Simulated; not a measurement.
Predict the output of the script below (unnamed code's Python interface).

The script, `ip_ch5bf2si.py`:
```python
"""Removing and adding an electron on CH5BF2Si at fixed geometry."""

import dft as az

SETTINGS = {
    "basis_set": "def2-SVPD",
    "xc": "r2scan",
}


def total_energy(molecule, charge=0, unpaired=0):
    calc = (
        molecule.calculation()
        .basis(gaussian=SETTINGS["basis_set"])
        .functional(SETTINGS["xc"])
    )
    if charge:
        calc = calc.charge(charge)
    if unpaired:
        calc = calc.spin("collinear", total=unpaired)
    report = calc.run(threads=1).report
    if report["published_state_doubts"]:
        print("  doubts:", report["published_state_doubts"])
    return report["free_energy_ev"]

geometry_ang = [
    ("C", (-1.0708, -0.8573, 0.4894)),
    ("Si", (0.5033, 0.0994, 0.5343)),
    ("B", (0.8272, 0.9068, -1.2087)),
    ("F", (1.0391, 0.0822, -2.3729)),
    ("F", (1.0099, 2.33, -1.3272)),
    ("H", (-1.0701, -1.5911, -0.2963)),
    ("H", (-1.9077, -0.1005, 0.2315)),
    ("H", (-1.2807, -1.2541, 1.4608)),
    ("H", (0.4445, 1.1716, 1.602)),
    ("H", (1.5885, -0.8382, 0.8901)),
]
mol = az.Crystal.molecule()
for symbol, xyz in geometry_ang:
    mol = mol.atom(symbol, xyz)

# total-energy differences at one geometry
parent = total_energy(mol, 0, 0)
cation = total_energy(mol, 1, 1)
print(f"E(N)   = {parent:.5f} eV")
print(f"E(N-1) = {cation:.5f} eV  (1 unpaired)")
print(f"vertical ionisation energy {cation - parent:.3f} eV")
anion = total_energy(mol, -1, 1)
print(f"E(N+1) = {anion:.5f} eV  (1 unpaired)")
print(f"vertical electron affinity {parent - anion:.3f} eV" + ("" if anion < parent else " (unbound in this basis)"))
print(f"fundamental gap IP - EA = {cation + anion - 2 * parent:.3f} eV")
```

```console
$ python ip_ch5bf2si.py
E(N)   = -15096.91141 eV
E(N-1) = -15085.72685 eV  (1 unpaired)
vertical ionisation energy 11.185 eV
E(N+1) = -15096.96452 eV  (1 unpaired)
vertical electron affinity 0.053 eV
fundamental gap IP - EA = 11.131 eV
```

At this unrelaxed geometry removing an electron costs 11.18 eV and adding one releases 0.05 eV.

Caveats:
- Total energies depend on the basis set; only differences at equal settings carry meaning.
- The geometry is a force-field or estimated start, not a minimum of this method, and the basis set is short of its limit. All parts are taken at fixed geometry, without zero-point energy. At an unrelaxed start these energies can be a whole eV from those at the minimum, and a small affinity can change sign.
- The whole script took 97 s on 1 thread of Arm Neoverse V1, on a shared host, peak memory 0.49 GiB.
